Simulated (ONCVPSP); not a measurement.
**Pseudopotential generation for Th: ONCV, PBE**

Aim: build the potential from the settings below, then test how well it stands in for the atom: other configurations, scattering, ghost states and the plane-wave cutoff that it needs.

The numbers are computed with ONCVPSP 4.0.1.1 (patched build) (PBE, scalar-relativistic, spin-unpolarised reference atom).

### 1 The atom and the settings

Typed settings, in words:

* element: thorium (Th, Z = 90)
* type: optimised norm-conserving Vanderbilt (ONCV)
* frozen core: [Xe] 4f14 5d10
* valence charge: 12
* reference configuration: 6s2 6p6 6d2 7s2
* partial waves: 6s+7s: rc 2.20 bohr, ncon 4, nbas 7, qcut 4.4 1/bohr, 2 projectors; 6p: rc 2.25 bohr, ncon 4, nbas 7, qcut 5.7 1/bohr, 2 projectors, debl 3.9 Ha; 6d: rc 3.95 bohr, ncon 4, nbas 8, qcut 3.6 1/bohr, 3 projectors, debl 2.6 Ha; f scattering state at 0.17 Ha: rc 4.15 bohr, ncon 4, nbas 8, qcut 3 1/bohr, 1 projector
* local potential: polynomial inside 1.70 bohr (lpopt 2, dvloc0 4 Ha)
* core correction: Teter function, fcfact 2, rcfact 1.25

The nodes and maxima of the atom's own shells, from an earlier all-electron run, set the scale for the radii.

All-electron outer shells of the reference configuration (PBE, scalar-relativistic, ld1.x):

```json
{"shell": "6s", "level (eV)": "-45.89", "outermost node (bohr)": "0.81", "outermost maximum (bohr)": "1.42"}
{"shell": "6p", "level (eV)": "-23.33", "outermost node (bohr)": "0.93", "outermost maximum (bohr)": "1.67"}
{"shell": "7s", "level (eV)": "-4.41", "outermost node (bohr)": "1.82", "outermost maximum (bohr)": "3.53"}
{"shell": "5f", "level (eV)": "-3.80", "outermost node (bohr)": "0.46", "outermost maximum (bohr)": "1.15"}
{"shell": "6d", "level (eV)": "-3.08", "outermost node (bohr)": "1.13", "outermost maximum (bohr)": "2.43"}
{"shell": "7p", "level (eV)": "-1.25", "outermost node (bohr)": "2.27", "outermost maximum (bohr)": "4.89"}
```

### 2 Generating the potential

The input, Th.dat:

```
# ATOM AND REFERENCE CONFIGURATION
# atsym  z   nc   nv     iexc    psfile
  Th 90.00   13    4        4      upf
#
#   n    l    f
    1    0    2.00
    2    0    2.00
    2    1    6.00
    3    0    2.00
    3    1    6.00
    3    2   10.00
    4    0    2.00
    4    1    6.00
    4    2   10.00
    4    3   14.00
    5    0    2.00
    5    1    6.00
    5    2   10.00
    6    0    2.00
    6    1    6.00
    6    2    2.00
    7    0    2.00
#
# PSEUDOPOTENTIAL AND OPTIMIZATION
# lmax
    3
#
#   l,   rc,      ep,       ncon, nbas, qcut
    0    2.20    0.00    4    7    4.40
    1    2.25    0.00    4    7    5.70
    2    3.95    0.00    4    8    3.60
    3    4.15    0.17    4    8    3.00
#
# LOCAL POTENTIAL
# lloc, lpopt,  rc(5),   dvloc0
    4    2    1.70    4.00
#
# VANDERBILT-KLEINMAN-BYLANDER PROJECTORs
# l, nproj, debl
    0    2    1.70
    1    2    3.90
    2    3    2.60
    3    1    2.10
#
# MODEL CORE CHARGE
# icmod, fcfact, rcfact
    3    2.00    1.25
#
# LOG DERIVATIVE ANALYSIS
# epsh1, epsh2, depsh
   -3.00    5.00    0.02
#
# OUTPUT GRID
# rlmax, drl
    6.00    0.01
#
# TEST CONFIGURATIONS
# ncnf
    4
# nvcnf
#   n    l    f
    4
    6    0    2.00
    6    1    6.00
    6    2    2.00
    7    0    1.00
#
    4
    6    0    2.00
    6    1    6.00
    6    2    2.00
    7    0    0.00
#
    4
    6    0    2.00
    6    1    6.00
    6    2    1.00
    7    0    0.00
#
    4
    6    0    1.00
    6    1    6.00
    6    2    2.00
    7    0    2.00
#
```

Run with:

```console
oncvpsp.x < Th.dat > Th.out
```

What the program wrote to Th.out (without the consistency checks and plot data):

```text
ONCVPSP  (Optimized Norm-Conservinng Vanderbilt PSeudopotential)
scalar-relativistic version 4.0.1.1, modified

#   n    l    f        energy (Ha)
    1    0    2.00    -4.0447726E+03
    2    0    2.00    -7.5002768E+02
    2    1    6.00    -6.2731186E+02
    3    0    2.00    -1.8798096E+02
    3    1    6.00    -1.5373640E+02
    3    2   10.00    -1.2311314E+02
    4    0    2.00    -4.7265239E+01
    4    1    6.00    -3.6074796E+01
    4    2   10.00    -2.4498755E+01
    4    3   14.00    -1.2105413E+01
    5    0    2.00    -1.0409848E+01
    5    1    6.00    -7.0031637E+00
    5    2   10.00    -3.3403573E+00
    6    0    2.00    -1.6863240E+00
    6    1    6.00    -8.5732192E-01
    6    2    2.00    -1.1335384E-01
    7    0    2.00    -1.6218863E-01

Reference configufation results
  iterations    23
  all-electron total energy (Ha)   -2.64476124D+04

Begin loop to  construct optimized pseudo wave functions
and semi-local pseudopoentials for all angular momenta

Calculating optimized projector #   1

 for l=   0

    Fraction of norm inside rc  0.908147
    Optimizing pswf for qcut=   4.41 a_B^-1,  ecut=   9.71 Ha
    Residual kinetic energy error=  4.82D-04 Ha

    Energy error per electron        Cutoff
         Ha          eV             Ha
         0.01000     0.27211        6.86
         0.00100     0.02721        9.12
         0.00010     0.00272       21.89
         0.00001     0.00027       27.86

Calculating optimized projector #   2

 for l=   0

    Fraction of norm inside rc  0.060055
    Optimizing pswf for qcut=   4.41 a_B^-1,  ecut=   9.71 Ha
    Residual kinetic energy error=  3.16D-04 Ha

    Energy error per electron        Cutoff
         Ha          eV             Ha
         0.01000     0.27211        5.85
         0.00100     0.02721        8.57
         0.00010     0.00272       14.14
         0.00001     0.00027       28.75

   Wellstate for l =  1  n =  9
     eigenvalue =   3.0427
     asymptotic potential =   3.5427
     half-point radius =  4.3084

Calculating optimized projector #   1

 for l=   1

    Fraction of norm inside rc  0.757817
    Optimizing pswf for qcut=   5.69 a_B^-1,  ecut=  16.21 Ha
    Residual kinetic energy error=  6.18D-06 Ha

    Energy error per electron        Cutoff
         Ha          eV             Ha
         0.01000     0.27211        8.61
         0.00100     0.02721       11.69
         0.00010     0.00272       13.84
         0.00001     0.00027       16.39

Calculating optimized projector #   2

 for l=   1

    Fraction of norm inside rc  0.121792
    Optimizing pswf for qcut=   5.69 a_B^-1,  ecut=  16.21 Ha
    Residual kinetic energy error=  2.20D-04 Ha

    Energy error per electron        Cutoff
         Ha          eV             Ha
         0.01000     0.27211       10.93
         0.00100     0.02721       14.25
         0.00010     0.00272       21.15
         0.00001     0.00027       37.51

   Wellstate for l =  2  n = 10
     eigenvalue =   2.4866
     asymptotic potential =   2.9866
     half-point radius =  6.6942

   Wellstate for l =  2  n = 12
     eigenvalue =   5.0866
     asymptotic potential =   5.5866
     half-point radius =  6.4082

Calculating optimized projector #   1

 for l=   2

    Fraction of norm inside rc  0.775890
    Optimizing pswf for qcut=   3.60 a_B^-1,  ecut=   6.50 Ha
    Residual kinetic energy error=  8.24D-07 Ha

    Energy error per electron        Cutoff
         Ha          eV             Ha
         0.01000     0.27211        3.09
         0.00100     0.02721        4.17
         0.00010     0.00272        4.98
         0.00001     0.00027        5.71

Calculating optimized projector #   2

 for l=   2

    Fraction of norm inside rc  0.205709
    Optimizing pswf for qcut=   3.60 a_B^-1,  ecut=   6.50 Ha
    Residual kinetic energy error=  3.06D-04 Ha

    Energy error per electron        Cutoff
         Ha          eV             Ha
         0.01000     0.27211        4.64
         0.00100     0.02721        5.68
         0.00010     0.00272       10.13
         0.00001     0.00027       18.53

Calculating optimized projector #   3

 for l=   2

    Fraction of norm inside rc  0.164403
    Optimizing pswf for qcut=   3.60 a_B^-1,  ecut=   6.50 Ha
    Residual kinetic energy error=  8.64D-02 Ha

    Energy error per electron        Cutoff
         Ha          eV             Ha
         0.01000     0.27211        7.74
         0.00100     0.02721        9.27
         0.00010     0.00272       18.11
         0.00001     0.00027       22.81

WARNING wellstate: localized bound state found for n= 5 l= 3
WARNING this state with energy -0.13981860
WARNING will be used for the first projector

Calculating optimized projector #   1

 for l=   3

    Fraction of norm inside rc  0.987045
    Optimizing pswf for qcut=   3.00 a_B^-1,  ecut=   4.51 Ha
    Residual kinetic energy error=  1.02D-02 Ha

    Energy error per electron        Cutoff
         Ha          eV             Ha
         0.01000     0.27211        4.54
         0.00100     0.02721       13.82
         0.00010     0.00272       17.38
         0.00001     0.00027       25.84

Construct Vanderbilt / Kleinmman-Bylander projectors

B matrix Hermiticity error, ll=   0
   1   2    1.4625E-04

  Orthonormal projector coefficients  2.5097E+00 -6.1122E-01

B matrix Hermiticity error, ll=   1
   1   2    3.6965E-04

  Orthonormal projector coefficients  2.6780E+00  7.6079E-01

B matrix Hermiticity error, ll=   2
   1   2   -1.0450E-04
   1   3   -2.4290E-04
   2   3   -1.2296E-04

  Orthonormal projector coefficients  1.2843E+00 -7.8814E-01  5.8803E-01

Model core correction analysis
  based on d2Exc/dn_idn_j

d2excae - all-electron derivatives

   -2.454047D-02   -1.958809D-02   -5.621193D-03   -1.621668D-03
   -1.958805D-02   -2.108833D-02   -1.048571D-02   -3.033175D-03
   -5.621084D-03   -1.048564D-02   -1.595622D-02   -1.420361D-02
   -1.621489D-03   -3.032568D-03   -1.420137D-02   -2.079704D-02

d2excps - pseudofunction derivatives with no core correction

   -3.779622D-02   -2.454122D-02   -6.968474D-03   -3.229683D-03
   -2.454255D-02   -2.358940D-02   -1.102994D-02   -3.579723D-03
   -6.968636D-03   -1.102985D-02   -1.603769D-02   -1.440212D-02
   -3.230404D-03   -3.579123D-03   -1.439989D-02   -2.099436D-02

rms 2nd derivative error    3.882414E-03

rmatch, rhocmatch    1.3420    3.0218

Teter function model core charge with specified parameters

d2excps - pseudofunction derivatives with core correction

   -2.878157D-02   -2.169475D-02   -6.556289D-03   -2.205781D-03
   -2.169499D-02   -2.207539D-02   -1.084056D-02   -3.327726D-03
   -6.556261D-03   -1.084049D-02   -1.603841D-02   -1.436282D-02
   -2.205689D-03   -3.327097D-03   -1.436059D-02   -2.086710D-02

rms 2nd derivative error    1.386488E-03

Pseudoatom total energy  -35.920865

Diagnostic tests using Vanderbilt-Kleinman-Bylander pseudopotentials
  1 or more projectors used as specified by nproj input data

   l    rcore       rmatch      e in        delta e   norm test  slope test

   0   2.2048342   2.2717778  -1.6863240  -0.0000002   1.0001452   1.0001449
   0   2.2048342   2.2717778  -0.1621886   0.0000023   1.0000340   1.0000299

   1   2.2582284   2.3267931  -0.8573219  -0.0000027   1.0000746   1.0000842
   1   2.2582284   2.3267931   3.0426781   0.0000727   1.0002466   1.0002466

   2   3.9625801   4.0828926  -0.1133538  -0.0000001   1.0000488   1.0000515
   2   3.9625801   4.0828926   2.4866462   0.0000271   1.0000956   1.0000956
   2   3.9625801   4.0828926   5.0866462   0.0000801   1.0002080   1.0002080

   3   4.1568265   4.2830368  -0.1398186  -0.0000005   0.9999813   0.9999822

 Testing for bound ghosts
   n   l    E NL Schr. Eq   E Basis Diag.   E Cutoff

   1   0       -1.686324       -1.686292     39.10
   2   0       -0.162186       -0.133985     39.10

   2   1       -0.857325       -0.857295     43.71

   3   2       -0.113354       -0.113281     28.26

   4   3       -0.139819       -0.139547     17.26

 Testing for highly-localized positive-energy ghosts
       l    <radius>/rc     E Basis Diag.   E Cutoff

Test configuration 0

   n   l     f        eae           eps        diff
   1   0  2.0000-4044.77262417
   2   0  2.0000 -750.02767803
   2   1  6.0000 -627.31186251
   3   0  2.0000 -187.98095649
   3   1  6.0000 -153.73640366
   3   2 10.0000 -123.11313546
   4   0  2.0000  -47.26523905
   4   1  6.0000  -36.07479556
   4   2 10.0000  -24.49875477
   4   3 14.0000  -12.10541337
   5   0  2.0000  -10.40984848
   5   1  6.0000   -7.00316370
   5   2 10.0000   -3.34035729
   6   0  2.0000   -1.68632397   -1.68632413   -1.60D-07
   6   1  6.0000   -0.85732192   -0.85732458   -2.66D-06
   6   2  2.0000   -0.11335384   -0.11335396   -1.17D-07
   7   0  2.0000   -0.16218863   -0.16218628    2.35D-06

    Total energies and differences
      AE_ref= -2.64476124D+04  AE_tst= -2.64476124D+04  dif=  0.00D+00
      PS_ref= -3.59208654D+01  PS_tst= -3.59208654D+01  dif= -7.11D-15
      PSP excitation error=  7.11D-15

Test configuration 1

   n   l     f        eae           eps        diff
   1   0  2.0000-4044.99569928
   2   0  2.0000 -750.24990932
   2   1  6.0000 -627.53409367
   3   0  2.0000 -188.20326406
   3   1  6.0000 -153.95871245
   3   2 10.0000 -123.33538833
   4   0  2.0000  -47.48758029
   4   1  6.0000  -36.29712088
   4   2 10.0000  -24.72105351
   4   3 14.0000  -12.32771647
   5   0  2.0000  -10.63197385
   5   1  6.0000   -7.22516764
   5   2 10.0000   -3.56201572
   6   0  2.0000   -1.90733958   -1.90832289   -9.83D-04
   6   1  6.0000   -1.07788458   -1.07809668   -2.12D-04
   6   2  2.0000   -0.31794368   -0.31785813    8.56D-05
   7   0  1.0000   -0.34753966   -0.34769102   -1.51D-04

    Total energies and differences
      AE_ref= -2.64476124D+04  AE_tst= -2.64473593D+04  dif=  2.53D-01
      PS_ref= -3.59208654D+01  PS_tst= -3.56676470D+01  dif=  2.53D-01
      PSP excitation error= -1.47D-04

Test configuration 2

   n   l     f        eae           eps        diff
   1   0  2.0000-4045.25366656
   2   0  2.0000 -750.50681002
   2   1  6.0000 -627.79098846
   3   0  2.0000 -188.46018540
   3   1  6.0000 -154.21563114
   3   2 10.0000 -123.59225169
   4   0  2.0000  -47.74443584
   4   1  6.0000  -36.55393882
   4   2 10.0000  -24.97782733
   4   3 14.0000  -12.58449055
   5   0  2.0000  -10.88823896
   5   1  6.0000   -7.48116931
   5   2 10.0000   -3.81739621
   6   0  2.0000   -2.16075220   -2.16314119   -2.39D-03
   6   1  6.0000   -1.32890912   -1.32947307   -5.64D-04
   6   2  2.0000   -0.54738797   -0.54716384    2.24D-04

    Total energies and differences
      AE_ref= -2.64476124D+04  AE_tst= -2.64469116D+04  dif=  7.01D-01
      PS_ref= -3.59208654D+01  PS_tst= -3.52194851D+01  dif=  7.01D-01
      PSP excitation error= -5.88D-04

Test configuration 3

   n   l     f        eae           eps        diff
   1   0  2.0000-4045.61028006
   2   0  2.0000 -750.86517096
   2   1  6.0000 -628.14930895
   3   0  2.0000 -188.81771524
   3   1  6.0000 -154.57312420
   3   2 10.0000 -123.94999078
   4   0  2.0000  -48.10096876
   4   1  6.0000  -36.91035753
   4   2 10.0000  -25.33421126
   4   3 14.0000  -12.94081823
   5   0  2.0000  -11.24251011
   5   1  6.0000   -7.83476272
   5   2 10.0000   -4.17006466
   6   0  2.0000   -2.50558719   -2.50622621   -6.39D-04
   6   1  6.0000   -1.66203459   -1.66186094    1.74D-04
   6   2  1.0000   -0.84059150   -0.83973944    8.52D-04

    Total energies and differences
      AE_ref= -2.64476124D+04  AE_tst= -2.64462200D+04  dif=  1.39D+00
      PS_ref= -3.59208654D+01  PS_tst= -3.45283652D+01  dif=  1.39D+00
      PSP excitation error= -1.45D-04

Test configuration 4

   n   l     f        eae           eps        diff
   1   0  2.0000-4045.22445384
   2   0  2.0000 -750.47364699
   2   1  6.0000 -627.75779709
   3   0  2.0000 -188.42607590
   3   1  6.0000 -154.18147512
   3   2 10.0000 -123.55805994
   4   0  2.0000  -47.70886212
   4   1  6.0000  -36.51803654
   4   2 10.0000  -24.94162827
   4   3 14.0000  -12.54819279
   5   0  2.0000  -10.84637303
   5   1  6.0000   -7.43692460
   5   2 10.0000   -3.76643029
   6   0  1.0000   -2.06244939   -2.07180320   -9.35D-03
   6   1  6.0000   -1.20490418   -1.20706050   -2.16D-03
   6   2  2.0000   -0.39049351   -0.38895361    1.54D-03
   7   0  2.0000   -0.38999128   -0.39101669   -1.03D-03

    Total energies and differences
      AE_ref= -2.64476124D+04  AE_tst= -2.64457440D+04  dif=  1.87D+00
      PS_ref= -3.59208654D+01  PS_tst= -3.40468354D+01  dif=  1.87D+00
      PSP excitation error= -5.66D-03
```

Wall time 8.1 s (1 thread of Intel Xeon Platinum 8488C, shared host).

The projector energies used in the f channel were -0.140 Ha; the program set a typed value aside.

Partial waves on a coarse radial grid (AE all-electron, PS pseudo):

```csv
r (bohr),6d AE,6d PS
0.208,0.1135,0.0020
0.415,0.0262,0.0152
0.622,-0.2529,0.0480
0.830,-0.2565,0.1043
1.038,-0.0877,0.1818
1.245,0.1199,0.2730
1.453,0.3040,0.3686
1.660,0.4422,0.4570
1.868,0.5352,0.5302
2.075,0.5892,0.5820
2.282,0.6138,0.6111
2.490,0.6173,0.6193
2.698,0.6062,0.6104
2.905,0.5857,0.5897
3.113,0.5592,0.5618
3.320,0.5295,0.5306
3.528,0.4978,0.4981
3.735,0.4656,0.4656
3.943,0.4334,0.4334
4.150,0.4020,0.4020
4.358,0.3714,0.3714
4.565,0.3423,0.3423
4.773,0.3145,0.3145
4.980,0.2884,0.2884
5.188,0.2639,0.2639
5.395,0.2412,0.2411
```

Densities times 4π (e/bohr³); a dash where the program caps the true core:

```csv
r (bohr),pseudo valence,true core,model core
0.208,0.4718,–,5.757
0.622,1.2,–,3.89
1.038,2.545,–,1.713
1.453,2.809,1.604,0.4539
1.868,1.686,0.145,0.05855
2.282,0.7611,0.01312,0.001653
2.698,0.3548,0.00119,0.0001065
3.113,0.1888,0.0001106,2.833e-05
3.528,0.112,1.05e-05,3.848e-06
3.943,0.0701,9.828e-07,1.949e-06
4.358,0.04436,1e-07,3e-07
4.773,0.02787,0,2.894e-07
5.188,0.01731,0,0
```

### 3 The configuration tests of the same run

Energies count from the reference configuration 6s2 6p6 6d2 7s2; the error is all-electron less pseudo.

| valence configuration | charge | ΔE all-electron (eV) | error AE − PS (meV) |
| --- | --- | --- | --- |
| 6s2 6p6 6d2 7s1 | +1 | 6.886 | -4.0 |
| 6s2 6p6 6d2 7s0 | +2 | 19.070 | -16 |
| 6s2 6p6 6d1 7s0 | +3 | 37.888 | -3.9 |
| 6s1 6p6 6d2 7s2 | +1 | 50.841 | -154 |

### 4 Scattering by logarithmic derivatives

Taken from the files of the generation run. The phase is arctan(r·R′/R) of the radial function R, unwrapped, with energies in Ha. A pole is an energy at which the radial function vanishes at the test radius. The pseudo phase is shifted by a multiple of π to meet the all-electron one at the reference energy. Levels narrower than the energy grid can be missing from the poles. The last column is the largest difference on the grid between −0.5 and +0.5 Ha.

```tsv
channel	radius (bohr)	reference (Ha)	poles AE	poles PS	window around the reference with phases within 0.05 rad (Ha)	largest difference near zero (rad)
s	2.23	-0.16	-1.25, 4.65	-1.25, 4.26	below 5.0	0.000
p	2.29	-0.86	-0.07	-0.07	the whole range	0.001
d	4.01	-0.11	0.04, 1.54, 3.94	0.04, 1.55, 3.94	below 0.5	0.007
f	4.21	-0.14	-0.12, 0.90, 2.48, 4.75	-0.12, 1.72, 3.60	-0.1 to 0.0	0.973
```

Phases (rad) along the scan:

```csv
E (Ha),f AE,f PS,s AE,s PS
-2.98,1.465,1.465,1.176,1.175
-2.54,1.456,1.455,0.959,0.959
-2.10,1.444,1.443,-0.173,-0.174
-1.66,1.427,1.426,-1.346,-1.346
-1.22,1.401,1.400,-1.582,-1.582
-0.78,1.356,1.355,-1.696,-1.696
-0.34,1.232,1.241,-1.792,-1.792
0.10,-2.219,-2.073,-1.918,-1.918
0.54,-4.438,-3.871,-2.154,-2.155
0.98,-4.751,-4.526,-2.793,-2.800
1.42,-5.270,-4.660,-3.837,-3.851
1.86,-7.670,-4.736,-4.284,-4.295
2.30,-7.821,-4.845,-4.458,-4.467
2.74,-7.902,-7.229,-4.548,-4.558
3.18,-8.065,-7.785,-4.605,-4.616
3.62,-10.594,-7.856,-4.645,-4.659
4.06,-10.905,-7.906,-4.677,-4.696
4.50,-10.970,-7.979,-4.704,-4.733
4.94,-11.013,-8.298,-4.729,-4.777
```

### 5 Convergence and ghost test

From the same output: the cutoffs (Ha) at which the residual kinetic energy of the hardest occupied pseudo-wave falls to 1 and 0.1 mHa per electron are 12 Ha and 22 Ha.

The program's own ghost test: no bound ghost flagged; no localised positive-energy state flagged.

Cutoff (Ha) at which the first wave of each channel reaches a given error (Ha per electron):

```csv
error,s,p,d,f
1.0e-02,6.9,8.6,3.1,4.5
3.2e-03,8.0,10.4,3.6,8.6
1.0e-03,9.1,11.7,4.2,13.8
3.2e-04,12.0,12.9,4.6,15.8
1.0e-04,21.9,13.8,5.0,17.4
3.2e-05,25.4,14.8,5.3,20.2
1.0e-05,27.9,16.4,5.7,25.8
```

### 6 Summary of results

```
                                                quantity                          value
  cutoffs for 1 and 0.1 mHa per electron, occupied waves                12 Ha and 22 Ha
                                            bound ghosts                     none found
                                          GHOST(+) flags             none at low energy
                            largest test error (AE − PS)  -154 meV, for 6s1 6p6 6d2 7s2
largest phase difference near zero energy, channels read                      0.973 rad
 rms error of d²Exc/dn², without and with the model core              3.88 and 1.39 mHa
                 projector energies reset by the program                   f: -0.140 Ha
```

**Reading.** By total energies transferability is poor: the largest error is 154 meV on 50.8 eV, for 6s1 6p6 6d2 7s2. That test lies far up in energy; among those under 40 eV, nearer to bonding, the largest error is 16 meV. It counts as soft on the atom, with 12 Ha needed at the looser tolerance. At the looser tolerance the 6p wave is the slowest; 6s needs 9 Ha. That counts occupied waves only; other projectors can need more. It is free of bound ghosts as far as tested. Of the channels read, f scatters worst near zero energy, by up to 0.97 rad (at the energies tabulated). These are tests on the free atom; a crystal test is still owed.
